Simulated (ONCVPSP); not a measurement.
# An ONCV potential for chlorine, from input to tests

Do these settings give a usable potential? It is generated, then checked for transferability, scattering, ghosts and hardness.

Program: ONCVPSP 4.0.1. Reference atom: PBE, scalar-relativistic, spherical and spin-unpolarised. All values are calculated.

### Step 1. Settings

Typed settings, in words:

| Item | Value |
| --- | --- |
| element | chlorine (Cl, Z = 17) |
| type | optimised norm-conserving Vanderbilt (ONCV) |
| frozen core | [Ne] |
| valence charge | 7 |
| reference configuration | 3s2 3p5 |
| partial waves | 3s: rc 1.20 bohr, ncon 3, nbas 8, qcut 6 1/bohr, 2 projectors, debl 1 Ha; 3p: rc 1.20 bohr, ncon 4, nbas 8, qcut 7 1/bohr, 1 projector; d scattering state at 0.22 Ha: rc 0.95 bohr, ncon 3, nbas 8, qcut 11.6 1/bohr, 3 projectors, debl 0.8 Ha |
| local potential | polynomial inside 0.90 bohr (lpopt 5, dvloc0 1 Ha) |
| core correction | Teter function, fcfact 5.25, rcfact 1.2 |

An earlier all-electron run gives the scale for the radii.

All-electron outer shells of the reference configuration (PBE, scalar-relativistic, ld1.x):

| shell | level (eV) | outermost node (bohr) | outermost maximum (bohr) |
| --- | --- | --- | --- |
| 2s | -252.70 | 0.12 | 0.36 |
| 2p | -191.63 | – | 0.30 |
| 3s | -20.69 | 0.55 | 1.29 |
| 3p | -8.59 | 0.53 | 1.43 |

### Step 2. Generating the potential

Cl.dat reads:

```
# ATOM AND REFERENCE CONFIGURATION
# atsym  z   nc   nv     iexc    psfile
  Cl 17.00    3    2        4      upf
#
#   n    l    f
    1    0    2.00
    2    0    2.00
    2    1    6.00
    3    0    2.00
    3    1    5.00
#
# PSEUDOPOTENTIAL AND OPTIMIZATION
# lmax
    2
#
#   l,   rc,      ep,       ncon, nbas, qcut
    0    1.20    0.00    3    8    6.00
    1    1.20    0.00    4    8    7.00
    2    0.95    0.22    3    8   11.60
#
# LOCAL POTENTIAL
# lloc, lpopt,  rc(5),   dvloc0
    4    5    0.90    1.00
#
# VANDERBILT-KLEINMAN-BYLANDER PROJECTORs
# l, nproj, debl
    0    2    1.00
    1    1    1.10
    2    3    0.80
#
# MODEL CORE CHARGE
# icmod, fcfact, rcfact
    3    5.25    1.20
#
# LOG DERIVATIVE ANALYSIS
# epsh1, epsh2, depsh
   -2.00    5.00    0.02
#
# OUTPUT GRID
# rlmax, drl
    6.00    0.01
#
# TEST CONFIGURATIONS
# ncnf
    4
# nvcnf
#   n    l    f
    2
    3    0    2.00
    3    1    4.00
#
    2
    3    0    2.00
    3    1    3.00
#
    2
    3    0    2.00
    3    1    2.00
#
    2
    3    0    2.00
    3    1    1.00
#
```

Started as:

```
oncvpsp.x < Cl.dat > Cl.out
```

Output in Cl.out (without the consistency checks and plot data):

```text
ONCVPSP  (Optimized Norm-Conservinng Vanderbilt PSeudopotential)
scalar-relativistic version 4.0.1

#   n    l    f        energy (Ha)
    1    0    2.00    -1.0110868E+02
    2    0    2.00    -9.2864454E+00
    2    1    6.00    -7.0422518E+00
    3    0    2.00    -7.6041725E-01
    3    1    5.00    -3.1586689E-01

Reference configufation results
  iterations    23
  all-electron total energy (Ha)   -4.61433302D+02

Begin loop to  construct optimized pseudo wave functions
and semi-local pseudopoentials for all angular momenta

   Wellstate for l =  0  n =  4
     eigenvalue =   0.2396
     asymptotic potential =   0.7396
     half-point radius =  5.1629

Calculating optimized projector #   1

 for l=   0

    Fraction of norm inside rc  0.302866
    Optimizing pswf for qcut=   5.99 a_B^-1,  ecut=  17.96 Ha
    Residual kinetic energy error=  2.69D-04 Ha

    Energy error per electron        Cutoff
         Ha          eV             Ha
         0.01000     0.27211       11.50
         0.00100     0.02721       15.69
         0.00010     0.00272       26.73
         0.00001     0.00027      107.25

Calculating optimized projector #   2

 for l=   0

    Fraction of norm inside rc  0.059281
    Optimizing pswf for qcut=   5.99 a_B^-1,  ecut=  17.96 Ha
    Residual kinetic energy error=  1.43D-04 Ha

    Energy error per electron        Cutoff
         Ha          eV             Ha
         0.01000     0.27211        8.86
         0.00100     0.02721       13.81
         0.00010     0.00272       25.29
         0.00001     0.00027      166.82

Calculating optimized projector #   1

 for l=   1

    Fraction of norm inside rc  0.206337
    Optimizing pswf for qcut=   7.00 a_B^-1,  ecut=  24.53 Ha
    Residual kinetic energy error=  6.46D-05 Ha

    Energy error per electron        Cutoff
         Ha          eV             Ha
         0.01000     0.27211        5.24
         0.00100     0.02721       10.79
         0.00010     0.00272       20.07
         0.00001     0.00027      131.79

   Wellstate for l =  2  n =  3
     eigenvalue =   0.2200
     asymptotic potential =   0.7200
     half-point radius =  6.7064

   Wellstate for l =  2  n =  4
     eigenvalue =   1.0200
     asymptotic potential =   1.5200
     half-point radius =  4.2302

   Wellstate for l =  2  n =  5
     eigenvalue =   1.8200
     asymptotic potential =   2.3200
     half-point radius =  4.4644

Calculating optimized projector #   1

 for l=   2

    Fraction of norm inside rc  0.026329
    Optimizing pswf for qcut=  11.62 a_B^-1,  ecut=  67.47 Ha
    Residual kinetic energy error=  6.02D-06 Ha

    Energy error per electron        Cutoff
         Ha          eV             Ha
         0.01000     0.27211       21.17
         0.00100     0.02721       39.23
         0.00010     0.00272       53.30
         0.00001     0.00027       64.55

Calculating optimized projector #   2

 for l=   2

    Fraction of norm inside rc  0.065950
    Optimizing pswf for qcut=  11.62 a_B^-1,  ecut=  67.47 Ha
    Residual kinetic energy error=  2.06D-05 Ha

    Energy error per electron        Cutoff
         Ha          eV             Ha
         0.01000     0.27211       31.14
         0.00100     0.02721       47.48
         0.00010     0.00272       60.00
         0.00001     0.00027       75.50

Calculating optimized projector #   3

 for l=   2

    Fraction of norm inside rc  0.061692
    Optimizing pswf for qcut=  11.62 a_B^-1,  ecut=  67.47 Ha
    Residual kinetic energy error=  3.02D-05 Ha

    Energy error per electron        Cutoff
         Ha          eV             Ha
         0.01000     0.27211       32.90
         0.00100     0.02721       49.53
         0.00010     0.00272       61.77
         0.00001     0.00027       77.40

Construct Vanderbilt / Kleinmman-Bylander projectors

B matrix Hermiticity error, ll=   0
   1   2    4.6622E-05

  Orthonormal projector coefficients  1.3092E+01  2.2193E+00

B matrix Hermiticity error, ll=   2
   1   2    9.7372E-06
   1   3   -2.0428E-05
   2   3    1.7534E-05

  Orthonormal projector coefficients -2.8424E+02 -5.5873E+00 -1.3747E+00

Model core correction analysis
  based on d2Exc/dn_idn_j

d2excae - all-electron derivatives

   -3.535949D-02   -2.919261D-02
   -2.919331D-02   -2.694469D-02

d2excps - pseudofunction derivatives with no core correction

   -3.716746D-02   -3.058611D-02
   -3.058718D-02   -2.789132D-02

rms 2nd derivative error    1.418588E-03

rmatch, rhocmatch    0.8246    3.0893

Teter function model core charge with specified parameters

d2excps - pseudofunction derivatives with core correction

   -3.614340D-02   -2.983170D-02
   -2.983290D-02   -2.733923D-02

rms 2nd derivative error    6.300158E-04

Pseudoatom total energy  -14.951591

Diagnostic tests using Vanderbilt-Kleinman-Bylander pseudopotentials
  1 or more projectors used as specified by nproj input data

   l    rcore       rmatch      e in        delta e   norm test  slope test

   0   1.2020897   1.2385877  -0.7604173   0.0000024   1.0000094   0.9997821
   0   1.2020897   1.2385877   0.2395827   0.0002929   1.0000631   1.0000631

   1   1.2020897   1.2385877  -0.3158669   0.0000050   1.0000098   0.9999920

   2   0.9519532   0.9808566   0.2200000   0.0000868   1.0002283   1.0002283
   2   0.9519532   0.9808566   1.0200000   0.0000074   1.0001819   1.0001819
   2   0.9519532   0.9808566   1.8200000  -0.0000093   1.0001898   1.0001898

 Testing for bound ghosts
   n   l    E NL Schr. Eq   E Basis Diag.   E Cutoff

   1   0       -0.760415       -0.744056    180.13

   2   1       -0.315862       -0.267225    152.34

       2                       -0.733512    486.23  WARNING - GHOST(-)

 Testing for highly-localized positive-energy ghosts
       l    <radius>/rc     E Basis Diag.   E Cutoff

       0        0.288877        2.460117    180.13  WARNING - GHOST(+)

Test configuration 0

   n   l     f        eae           eps        diff
   1   0  2.0000 -101.10868280
   2   0  2.0000   -9.28644538
   2   1  6.0000   -7.04225176
   3   0  2.0000   -0.76041725   -0.76041482    2.43D-06
   3   1  5.0000   -0.31586689   -0.31586184    5.05D-06

    Total energies and differences
      AE_ref= -4.61433302D+02  AE_tst= -4.61433302D+02  dif=  0.00D+00
      PS_ref= -1.49515910D+01  PS_tst= -1.49515910D+01  dif= -8.88D-15
      PSP excitation error=  8.88D-15

Test configuration 1

   n   l     f        eae           eps        diff
   1   0  2.0000 -101.58997250
   2   0  2.0000   -9.75782389
   2   1  6.0000   -7.51474620
   3   0  2.0000   -1.17943899   -1.17887664    5.62D-04
   3   1  4.0000   -0.71388463   -0.71346003    4.25D-04

    Total energies and differences
      AE_ref= -4.61433302D+02  AE_tst= -4.60923400D+02  dif=  5.10D-01
      PS_ref= -1.49515910D+01  PS_tst= -1.44418217D+01  dif=  5.10D-01
      PSP excitation error=  1.34D-04

Test configuration 2

   n   l     f        eae           eps        diff
   1   0  2.0000 -102.16287788
   2   0  2.0000  -10.31132582
   2   1  6.0000   -8.07035097
   3   0  2.0000   -1.65066312   -1.64891036    1.75D-03
   3   1  3.0000   -1.16439521   -1.16303432    1.36D-03

    Total energies and differences
      AE_ref= -4.61433302D+02  AE_tst= -4.59988241D+02  dif=  1.45D+00
      PS_ref= -1.49515910D+01  PS_tst= -1.35074365D+01  dif=  1.44D+00
      PSP excitation error=  9.07D-04

Test configuration 3

   n   l     f        eae           eps        diff
   1   0  2.0000 -102.81896836
   2   0  2.0000  -10.93703232
   2   1  6.0000   -8.69929363
   3   0  2.0000   -2.16371979   -2.15998141    3.74D-03
   3   1  2.0000   -1.65791535   -1.65503974    2.88D-03

    Total energies and differences
      AE_ref= -4.61433302D+02  AE_tst= -4.58580469D+02  dif=  2.85D+00
      PS_ref= -1.49515910D+01  PS_tst= -1.21016365D+01  dif=  2.85D+00
      PSP excitation error=  2.88D-03

Test configuration 4

   n   l     f        eae           eps        diff
   1   0  2.0000 -103.55345251
   2   0  2.0000  -11.62888412
   2   1  6.0000   -9.39564964
   3   0  2.0000   -2.71129017   -2.70462371    6.67D-03
   3   1  1.0000   -2.18760453   -2.18271389    4.89D-03

    Total energies and differences
      AE_ref= -4.61433302D+02  AE_tst= -4.56660580D+02  dif=  4.77D+00
      PS_ref= -1.49515910D+01  PS_tst= -1.01854665D+01  dif=  4.77D+00
      PSP excitation error=  6.60D-03
```

Wall time 4.9 s (1 thread of Intel Xeon Platinum 8375C at 2.90GHz, shared host).

All-electron and pseudo partial waves u(r) = r·R(r), from the program's wave files:

| r (bohr) | 3s AE | 3s PS |
| --- | --- | --- |
| 0.060 | 0.2211 | 0.0114 |
| 0.120 | 0.0029 | 0.0250 |
| 0.180 | -0.2386 | 0.0428 |
| 0.240 | -0.3893 | 0.0665 |
| 0.300 | -0.4358 | 0.0972 |
| 0.360 | -0.3995 | 0.1355 |
| 0.420 | -0.3060 | 0.1817 |
| 0.480 | -0.1786 | 0.2355 |
| 0.540 | -0.0355 | 0.2960 |
| 0.600 | 0.1103 | 0.3616 |
| 0.660 | 0.2503 | 0.4306 |
| 0.720 | 0.3789 | 0.5007 |
| 0.780 | 0.4931 | 0.5697 |
| 0.840 | 0.5917 | 0.6356 |
| 0.900 | 0.6747 | 0.6967 |
| 0.960 | 0.7425 | 0.7514 |
| 1.020 | 0.7956 | 0.7981 |
| 1.080 | 0.8353 | 0.8356 |
| 1.140 | 0.8627 | 0.8627 |
| 1.200 | 0.8793 | 0.8793 |
| 1.260 | 0.8865 | 0.8865 |
| 1.320 | 0.8856 | 0.8856 |
| 1.380 | 0.8778 | 0.8778 |
| 1.440 | 0.8643 | 0.8643 |
| 1.500 | 0.8462 | 0.8462 |
| 1.560 | 0.8243 | 0.8243 |

Densities times 4π (e/bohr³); a dash where the program caps the true core:

| r (bohr) | pseudo valence | true core | model core |
| --- | --- | --- | --- |
| 0.060 | 0.08769 | – | 16.03 |
| 0.180 | 0.2592 | – | 14.6 |
| 0.300 | 0.6114 | – | 12.1 |
| 0.420 | 1.116 | – | 9.082 |
| 0.540 | 1.72 | – | 6.142 |
| 0.660 | 2.347 | 12.82 | 3.709 |
| 0.780 | 2.867 | 4.562 | 1.973 |
| 0.900 | 3.177 | 1.604 | 0.9052 |
| 1.020 | 3.261 | 0.5646 | 0.3464 |
| 1.140 | 3.124 | 0.1988 | 0.1039 |
| 1.260 | 2.799 | 0.0703 | 0.02147 |
| 1.380 | 2.386 | 0.02486 | 0.001953 |
| 1.500 | 1.967 | 0.008841 | 1.565e-05 |

### Step 3. The configuration tests of the same run

Excitation and ionisation energies from 3s2 3p5, with the error of the potential.

```tsv
valence configuration	charge	ΔE all-electron (eV)	error AE − PS (meV)
3s2 3p4	+1	13.875	+3.6
3s2 3p3	+2	39.322	+25
3s2 3p2	+3	77.630	+78
3s2 3p1	+4	129.872	+180
```

### Step 4. Scattering by logarithmic derivatives

Taken from the files of the generation run. The phase is arctan(r·R′/R) of the radial function R, unwrapped, with energies in Ha. A pole is an energy at which the radial function vanishes at the test radius. The pseudo phase is shifted by a multiple of π to meet the all-electron one at the reference energy. Levels narrower than the energy grid can be missing from the poles. The last column is the largest difference on the grid between −0.5 and +0.5 Ha.

```tsv
channel	radius (bohr)	reference (Ha)	poles AE	poles PS	window around the reference with phases within 0.05 rad (Ha)	largest difference near zero (rad)
s	1.22	-0.76	4.69	2.44, 4.92	below 2.4	0.000
p	1.22	-0.32	none	3.43	below 2.2	0.007
d	0.96	0.22	none	-1.09	above -1.1	0.000
```

Phases (rad) along the scan:

| E (Ha) | p AE | p PS | s AE | s PS |
| --- | --- | --- | --- | --- |
| -1.98 | 0.677 | 0.651 | 0.243 | 0.241 |
| -1.62 | 0.509 | 0.486 | -0.030 | -0.031 |
| -1.26 | 0.287 | 0.271 | -0.319 | -0.319 |
| -0.90 | 0.013 | 0.005 | -0.581 | -0.581 |
| -0.54 | -0.285 | -0.286 | -0.792 | -0.792 |
| -0.18 | -0.560 | -0.560 | -0.954 | -0.954 |
| 0.18 | -0.783 | -0.787 | -1.076 | -1.076 |
| 0.54 | -0.952 | -0.963 | -1.169 | -1.169 |
| 0.90 | -1.080 | -1.098 | -1.242 | -1.242 |
| 1.26 | -1.176 | -1.202 | -1.301 | -1.301 |
| 1.62 | -1.251 | -1.285 | -1.349 | -1.350 |
| 1.98 | -1.311 | -1.354 | -1.389 | -1.393 |
| 2.34 | -1.360 | -1.413 | -1.423 | -1.450 |
| 2.70 | -1.401 | -1.467 | -1.452 | -4.572 |
| 3.06 | -1.436 | -1.518 | -1.478 | -4.607 |
| 3.42 | -1.467 | -1.570 | -1.502 | -4.633 |
| 3.78 | -1.494 | -1.627 | -1.523 | -4.655 |
| 4.14 | -1.518 | -1.696 | -1.543 | -4.674 |
| 4.50 | -1.541 | -1.791 | -1.561 | -4.692 |
| 4.86 | -1.562 | -1.944 | -1.579 | -4.710 |

### Step 5. Plane-wave cutoff and ghosts

From the same output: the cutoffs (Ha) at which the residual kinetic energy of the hardest occupied pseudo-wave falls to 1 and 0.1 mHa per electron are 16 Ha and 27 Ha.

The program's own ghost test: GHOST(-) flagged for d at -20.0 eV; GHOST(+) flagged for s at 66.9 eV.

Cutoff (Ha) at which the first wave of each channel reaches a given error (Ha per electron):

| error | s | p | d |
| --- | --- | --- | --- |
| 1.0e-02 | 11.5 | 5.2 | 21.2 |
| 3.2e-03 | 13.8 | 6.6 | 30.6 |
| 1.0e-03 | 15.7 | 10.8 | 39.2 |
| 3.2e-04 | 17.7 | 16.0 | 46.6 |
| 1.0e-04 | 26.7 | 20.1 | 53.3 |
| 3.2e-05 | 50.5 | 82.4 | 58.9 |
| 1.0e-05 | 107.3 | 131.8 | 64.5 |

### Step 6. Summary of results

```
                                                quantity                  value
  cutoffs for 1 and 0.1 mHa per electron, occupied waves        16 Ha and 27 Ha
                                            bound ghosts         d at -19.96 eV
                                          GHOST(+) flags             s at 67 eV
                            largest test error (AE − PS)  +180 meV, for 3s2 3p1
largest phase difference near zero energy, channels read              0.007 rad
 rms error of d²Exc/dn², without and with the model core      1.42 and 0.63 mHa
```

What this shows: A bound ghost (d) makes it unfit for use: electrons can fall into a state that the atom doesn't have. The worst unpolarised test, 3s2 3p1, is off by 180 meV on 129.9 eV; by total energies transferability rates as fair for so large an energy. That test lies far up in energy; among those under 40 eV, nearer to bonding, the largest error is 25 meV. By its cutoff, 16 Ha for the looser tolerance, it is soft on the atom at that tolerance. At the looser tolerance the 3s wave is the slowest; 3p needs 11 Ha. That counts occupied waves only; other projectors can need more. Near zero energy the phases of the channels with partial waves agree within 0.007 rad. The pseudo curves have a pole with no partner nearby in the atom's: d at -1.09 Ha. The program also flags highly localised states, GHOST(+) (s). These are tests on the free atom; a crystal test is still owed.
